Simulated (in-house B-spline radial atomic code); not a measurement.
# Os⁶⁺: excited configurations

Wanted: excitation energies of Os⁶⁺ as differences of total energies (ΔSCF).

Method: scalar-relativistic (spin-free one-electron X2C) B3LYP, spin-polarised, spherical density, exact exchange averaged over the configuration, Fermi nucleus, basis-set limit. Code: in-house B-spline radial atomic code version 1.

### 1 The system

| Quantity | Value |
| --- | --- |
| element | osmium (Z = 76) |
| charge | +6 |
| electrons | 70 |
| configuration | [Xe] 4f14 5d2 |
| Hamiltonian | scalar-relativistic (X2C) |
| nucleus | Fermi, rms radius 5.413 fm |

Outer shells as boxes (Hund's rule):

[Xe] 4f14 5d2
```
[Xe] core
4f [↑↓][↑↓][↑↓][↑↓][↑↓][↑↓][↑↓]
5d [↑ ][↑ ][  ][  ][  ]
```

Where spins are not typed, each open shell is filled with up spins first.

The run's settings:

```ini
Z = 76
electrons = 70.0
configuration = [Xe] 4f14 5d2
hamiltonian = x2c
method = b3lyp
spin_polarised = True
nucleus = fermi
rms_radius = 5.4126
mass_number = 192
atomic_mass = 191.961478765
speed_of_light = 137.035999084
exact_exchange = averaged over the configuration
```

This reference run was done before. Its total energy is -17247.749179 hartree, and its levels are (the highest eight at most):

| orbital | occupation | energy (eV) | <r> (bohr) |
| --- | --- | --- | --- |
| 4d down | 5 | -359.82 | 0.4890 |
| 5s up | 1 | -173.78 | 0.9942 |
| 5s down | 1 | -172.14 | 0.9904 |
| 4f up | 7 | -136.13 | 0.5521 |
| 4f down | 7 | -135.80 | 0.5501 |
| 5p up | 3 | -131.05 | 1.126 |
| 5p down | 3 | -128.93 | 1.122 |
| 5d up | 2 | -79.673 | 1.429 |

### 2 Configuration [Xe] 4f13 5d2 6d1

The settings differ from step 1 so:

```diff
@@ -2,3 +2,3 @@
 electrons = 70.0
-configuration = [Xe] 4f14 5d2
+configuration = [Xe] 4f13 5d2 6d1
 hamiltonian = x2c
```

The run is started by

```
> python run_scf.py task.json out
```

task.json lists these runs, among others, and the program works through them in turn.

Main fields of the result record, rounded:

```text
status: converged
iterations: 9
energy [hartree]: {"total": -17244.0089084, "kinetic": 19584.929858, "nuclear": -42975.7021121, "coulomb": 6487.7221203, "exact_exchange": -66.8590554853, "xc": -274.099719066}
orbitals [hartree, bohr; first row names the columns]:
  - ["name", "occ", "eps", "<r>"]
  - ["1s up", 1.0, -2713.7163, 0.016916]
  - ["1s down", 1.0, -2713.7164, 0.016916]
  - ["2s up", 1.0, -476.78902, 0.074075]
  - ["2s down", 1.0, -476.77835, 0.074074]
  - ["2p up", 3.0, -417.24567, 0.066689]
  - ["2p down", 3.0, -417.23632, 0.066688]
  - ["3s up", 1.0, -114.39892, 0.19333]
  - ["3s down", 1.0, -114.36615, 0.1933]
  - ["3p up", 3.0, -96.758917, 0.19371]
  - ["3p down", 3.0, -96.724247, 0.19367]
  - ["3d up", 5.0, -76.287573, 0.1762]
  - ["3d down", 5.0, -76.253116, 0.17615]
  - ["4s up", 1.0, -27.350268, 0.43095]
  - ["4s down", 1.0, -27.285615, 0.43104]
  - ["4p up", 3.0, -21.492553, 0.45692]
  - ["4p down", 3.0, -21.427877, 0.45704]
  - ["4d up", 5.0, -14.01154, 0.48613]
  - ["4d down", 5.0, -13.93936, 0.48629]
  - ["5s up", 1.0, -6.8717761, 0.97615]
  - ["5s down", 1.0, -6.7852429, 0.97429]
  - ["5p up", 3.0, -5.2443092, 1.0971]
  - ["5p down", 3.0, -5.1452845, 1.0967]
  - ["4f up", 7.0, -5.7529021, 0.53817]
  - ["4f down", 6.0, -5.6917691, 0.53764]
  - ["5d up", 2.0, -3.256576, 1.3605]
  - ["6d up", 1.0, -1.5292695, 2.9397]
sum_r [bohr^k]: {"-1": 585.9124, "1": 33.54412, "2": 33.92181}
energy_minus_base [hartree]: 3.74027026
```

Run time: 0.58 s. Hardware: 1 thread, shared host.

energy_minus_base is the energy less that of the reference run.

### 3 Run with [Kr] 4d9 4f14 5s2 5p6 5d2 5f1

The settings differ from step 2 so:

```diff
@@ -2,3 +2,3 @@
 electrons = 70.0
-configuration = [Xe] 4f13 5d2 6d1
+configuration = [Kr] 4d9 4f14 5s2 5p6 5d2 5f1
 hamiltonian = x2c
```

Results of the run:

```text
status: converged
iterations: 10
energy [hartree]: {"total": -17235.8420047, "kinetic": 19576.3015067, "nuclear": -42960.4875998, "coulomb": 6488.97165175, "exact_exchange": -66.6747415715, "xc": -273.952821842}
orbitals [hartree, bohr; first row names the columns]:
  - ["name", "occ", "eps", "<r>"]
  - ["1s up", 1.0, -2713.9222, 0.016916]
  - ["1s down", 1.0, -2713.9216, 0.016916]
  - ["2s up", 1.0, -476.95974, 0.074067]
  - ["2s down", 1.0, -476.91752, 0.074065]
  - ["2p up", 3.0, -417.42595, 0.066681]
  - ["2p down", 3.0, -417.38848, 0.066678]
  - ["3s up", 1.0, -114.36801, 0.19327]
  - ["3s down", 1.0, -114.34769, 0.19325]
  - ["3p up", 3.0, -96.73094, 0.19364]
  - ["3p down", 3.0, -96.708131, 0.19361]
  - ["3d up", 5.0, -76.288119, 0.17608]
  - ["3d down", 5.0, -76.249031, 0.17612]
  - ["4s up", 1.0, -27.300846, 0.43085]
  - ["4s down", 1.0, -27.207314, 0.43095]
  - ["4p up", 3.0, -21.442901, 0.45672]
  - ["4p down", 3.0, -21.343373, 0.45694]
  - ["4d up", 5.0, -13.960824, 0.48569]
  - ["4d down", 4.0, -13.884141, 0.48598]
  - ["4f up", 7.0, -5.6832914, 0.53735]
  - ["4f down", 7.0, -5.6083208, 0.53719]
  - ["5s up", 1.0, -6.7802635, 0.97623]
  - ["5s down", 1.0, -6.6981707, 0.97331]
  - ["5p up", 3.0, -5.1537051, 1.0988]
  - ["5p down", 3.0, -5.0551054, 1.0959]
  - ["5d up", 2.0, -3.1761675, 1.3718]
  - ["5f up", 1.0, -1.5683042, 2.2081]
sum_r [bohr^k]: {"-1": 585.7131, "1": 32.87359, "2": 29.98987}
energy_minus_base [hartree]: 11.9071739
```

Wall time 0.64 s (1 thread, shared host).

### 4 Run with [Kr] 4d10 4f14 5s2 5p5 5d3

The settings differ from step 3 so:

```diff
@@ -2,3 +2,3 @@
 electrons = 70.0
-configuration = [Kr] 4d9 4f14 5s2 5p6 5d2 5f1
+configuration = [Kr] 4d10 4f14 5s2 5p5 5d3
 hamiltonian = x2c
```

Results of the run:

```text
status: converged
iterations: 9
energy [hartree]: {"total": -17245.97768, "kinetic": 19585.5877823, "nuclear": -43021.3228744, "coulomb": 6531.91689155, "exact_exchange": -67.1954527376, "xc": -274.964026734}
orbitals [hartree, bohr; first row names the columns]:
  - ["name", "occ", "eps", "<r>"]
  - ["1s up", 1.0, -2713.1022, 0.016916]
  - ["1s down", 1.0, -2713.0967, 0.016916]
  - ["2s up", 1.0, -476.10591, 0.074071]
  - ["2s down", 1.0, -476.09145, 0.07407]
  - ["2p up", 3.0, -416.57095, 0.066684]
  - ["2p down", 3.0, -416.55566, 0.066684]
  - ["3s up", 1.0, -113.63844, 0.19331]
  - ["3s down", 1.0, -113.63071, 0.19331]
  - ["3p up", 3.0, -95.999814, 0.19369]
  - ["3p down", 3.0, -95.990367, 0.19368]
  - ["3d up", 5.0, -75.534976, 0.17616]
  - ["3d down", 5.0, -75.522546, 0.17616]
  - ["4s up", 1.0, -26.647032, 0.43188]
  - ["4s down", 1.0, -26.626101, 0.43192]
  - ["4p up", 3.0, -20.806803, 0.45838]
  - ["4p down", 3.0, -20.785093, 0.45845]
  - ["4d up", 5.0, -13.345927, 0.48909]
  - ["4d down", 5.0, -13.321754, 0.48865]
  - ["4f up", 7.0, -5.11368, 0.55183]
  - ["4f down", 7.0, -5.0832915, 0.54773]
  - ["5s up", 1.0, -6.4974003, 0.99174]
  - ["5s down", 1.0, -6.3397317, 0.98637]
  - ["5p up", 3.0, -4.9216422, 1.1203]
  - ["5p down", 2.0, -4.759518, 1.1176]
  - ["5d up", 3.0, -3.0020203, 1.4101]
sum_r [bohr^k]: {"-1": 586.5117, "1": 31.89704, "2": 26.52413}
energy_minus_base [hartree]: 1.77149863
```

It took 0.55 s on 1 thread, shared host.

### 5 Configuration [Xe] 4f13 5d3

The settings differ from step 4 so:

```diff
@@ -2,3 +2,3 @@
 electrons = 70.0
-configuration = [Kr] 4d10 4f14 5s2 5p5 5d3
+configuration = [Xe] 4f13 5d3
 hamiltonian = x2c
```

Results of the run:

```text
status: converged
iterations: 10
energy [hartree]: {"total": -17245.6479387, "kinetic": 19586.4477413, "nuclear": -42999.5401571, "coulomb": 6508.90347988, "exact_exchange": -66.988850388, "xc": -274.470152441}
orbitals [hartree, bohr; first row names the columns]:
  - ["name", "occ", "eps", "<r>"]
  - ["1s up", 1.0, -2713.4001, 0.016916]
  - ["1s down", 1.0, -2713.4003, 0.016916]
  - ["2s up", 1.0, -476.47142, 0.074075]
  - ["2s down", 1.0, -476.45838, 0.074074]
  - ["2p up", 3.0, -416.92777, 0.06669]
  - ["2p down", 3.0, -416.91634, 0.066688]
  - ["3s up", 1.0, -114.08774, 0.19334]
  - ["3s down", 1.0, -114.05426, 0.19331]
  - ["3p up", 3.0, -96.447759, 0.19372]
  - ["3p down", 3.0, -96.412272, 0.19367]
  - ["3d up", 5.0, -75.975854, 0.1762]
  - ["3d down", 5.0, -75.939625, 0.17616]
  - ["4s up", 1.0, -27.044756, 0.43097]
  - ["4s down", 1.0, -26.977657, 0.43107]
  - ["4p up", 3.0, -21.187419, 0.45696]
  - ["4p down", 3.0, -21.120363, 0.45708]
  - ["4d up", 5.0, -13.707566, 0.48625]
  - ["4d down", 5.0, -13.632264, 0.48637]
  - ["5s up", 1.0, -6.6040081, 0.98172]
  - ["5s down", 1.0, -6.4963214, 0.97807]
  - ["5p up", 3.0, -4.997796, 1.1076]
  - ["5p down", 3.0, -4.8693605, 1.105]
  - ["4f up", 7.0, -5.4514478, 0.53958]
  - ["4f down", 6.0, -5.3866321, 0.53844]
  - ["5d up", 3.0, -3.0410028, 1.3916]
sum_r [bohr^k]: {"-1": 586.2257, "1": 32.13989, "2": 26.90339}
energy_minus_base [hartree]: 2.10123995
```

Run time: 0.59 s. Hardware: 1 thread, shared host.

### 6 Run with [Kr] 4d10 4f14 5s2 5p5 5d2 6p1

The settings differ from step 5 so:

```diff
@@ -2,3 +2,3 @@
 electrons = 70.0
-configuration = [Xe] 4f13 5d3
+configuration = [Kr] 4d10 4f14 5s2 5p5 5d2 6p1
 hamiltonian = x2c
```

Results of the run:

```text
status: converged
iterations: 9
energy [hartree]: {"total": -17244.9535861, "kinetic": 19584.7893857, "nuclear": -43004.2002644, "coulomb": 6516.19641927, "exact_exchange": -67.0719949296, "xc": -274.667131766}
orbitals [hartree, bohr; first row names the columns]:
  - ["name", "occ", "eps", "<r>"]
  - ["1s up", 1.0, -2713.3322, 0.016916]
  - ["1s down", 1.0, -2713.3251, 0.016916]
  - ["2s up", 1.0, -476.34237, 0.07407]
  - ["2s down", 1.0, -476.3306, 0.07407]
  - ["2p up", 3.0, -416.80765, 0.066684]
  - ["2p down", 3.0, -416.79409, 0.066684]
  - ["3s up", 1.0, -113.86989, 0.19331]
  - ["3s down", 1.0, -113.86223, 0.19331]
  - ["3p up", 3.0, -96.231382, 0.19368]
  - ["3p down", 3.0, -96.221891, 0.19368]
  - ["3d up", 5.0, -75.766798, 0.17615]
  - ["3d down", 5.0, -75.75604, 0.17616]
  - ["4s up", 1.0, -26.873865, 0.43187]
  - ["4s down", 1.0, -26.854384, 0.4319]
  - ["4p up", 3.0, -21.033568, 0.45836]
  - ["4p down", 3.0, -21.012997, 0.45842]
  - ["4d up", 5.0, -13.571215, 0.48902]
  - ["4d down", 5.0, -13.549532, 0.48858]
  - ["4f up", 7.0, -5.3366809, 0.55032]
  - ["4f down", 7.0, -5.3093932, 0.54698]
  - ["5s up", 1.0, -6.6920563, 0.98634]
  - ["5s down", 1.0, -6.5535873, 0.98294]
  - ["5p up", 3.0, -5.0963272, 1.1112]
  - ["5p down", 2.0, -4.9618824, 1.1098]
  - ["5d up", 2.0, -3.1522216, 1.3901]
  - ["6p up", 1.0, -2.0728731, 2.3661]
sum_r [bohr^k]: {"-1": 586.2866, "1": 32.74416, "2": 30.19553}
energy_minus_base [hartree]: 2.79559259
```

Run time: 0.59 s. Hardware: 1 thread, shared host.

### 7 Run with [Kr] 4d9 4f14 5s2 5p6 5d2 6f1

The settings differ from step 6 so:

```diff
@@ -2,3 +2,3 @@
 electrons = 70.0
-configuration = [Kr] 4d10 4f14 5s2 5p5 5d2 6p1
+configuration = [Kr] 4d9 4f14 5s2 5p6 5d2 6f1
 hamiltonian = x2c
```

Results of the run:

```text
status: converged
iterations: 10
energy [hartree]: {"total": -17235.2065294, "kinetic": 19575.7098907, "nuclear": -42946.2078828, "coulomb": 6475.76090749, "exact_exchange": -66.6622222945, "xc": -273.807222436}
orbitals [hartree, bohr; first row names the columns]:
  - ["name", "occ", "eps", "<r>"]
  - ["1s up", 1.0, -2714.1106, 0.016916]
  - ["1s down", 1.0, -2714.1099, 0.016916]
  - ["2s up", 1.0, -477.15023, 0.074067]
  - ["2s down", 1.0, -477.10778, 0.074065]
  - ["2p up", 3.0, -417.61617, 0.066681]
  - ["2p down", 3.0, -417.57848, 0.066678]
  - ["3s up", 1.0, -114.56052, 0.19327]
  - ["3s down", 1.0, -114.54098, 0.19326]
  - ["3p up", 3.0, -96.923384, 0.19364]
  - ["3p down", 3.0, -96.901361, 0.19361]
  - ["3d up", 5.0, -76.480456, 0.17608]
  - ["3d down", 5.0, -76.44197, 0.17612]
  - ["4s up", 1.0, -27.491664, 0.43083]
  - ["4s down", 1.0, -27.398859, 0.43094]
  - ["4p up", 3.0, -21.633461, 0.45671]
  - ["4p down", 3.0, -21.534571, 0.45691]
  - ["4d up", 5.0, -14.151131, 0.48566]
  - ["4d down", 4.0, -14.075021, 0.48593]
  - ["4f up", 7.0, -5.8730886, 0.53713]
  - ["4f down", 7.0, -5.7991109, 0.53697]
  - ["5s up", 1.0, -6.9662456, 0.97499]
  - ["5s down", 1.0, -6.8851921, 0.97254]
  - ["5p up", 3.0, -5.3353423, 1.0955]
  - ["5p down", 3.0, -5.2395191, 1.0938]
  - ["5d up", 2.0, -3.3415772, 1.3552]
  - ["6f up", 1.0, -1.0125234, 4.1209]
sum_r [bohr^k]: {"-1": 585.5253, "1": 34.7315, "2": 43.41271}
energy_minus_base [hartree]: 12.5426493
```

Wall time 0.64 s (1 thread, shared host).

### 8 The excitation energies

| net move | configuration | 2|M_S|+1 | energy above the reference (eV) | largest <r> (bohr) |
| --- | --- | --- | --- | --- |
| 5p → 5d | [Kr] 4d10 4f14 5s2 5p5 5d3 | 5 | 48.205 | 1.41 |
| 4f → 5d | [Xe] 4f13 5d3 | 5 | 57.178 | 1.39 |
| 5p → 6p | [Kr] 4d10 4f14 5s2 5p5 5d2 6p1 | 5 | 76.072 | 2.37 |
| 4f → 6d | [Xe] 4f13 5d2 6d1 | 5 | 101.78 | 2.94 |
| 4d → 5f | [Kr] 4d9 4f14 5s2 5p6 5d2 5f1 | 5 | 324.01 | 2.21 |
| 4d → 6f | [Kr] 4d9 4f14 5s2 5p6 5d2 6f1 | 5 | 341.30 | 4.12 |

The lowest of them is 5p → 5d at 48.205 eV and the highest 4d → 6f at 341.30 eV. 2 of them lie more than 60 % above minus the reference's highest level (79.673 eV), in the range where a state can decay by emitting an electron. The reference has 2|M_S|+1 = 3; 6 of the configurations differ from it in spin. These are spherical averages at the typed spins, not spectroscopic levels.
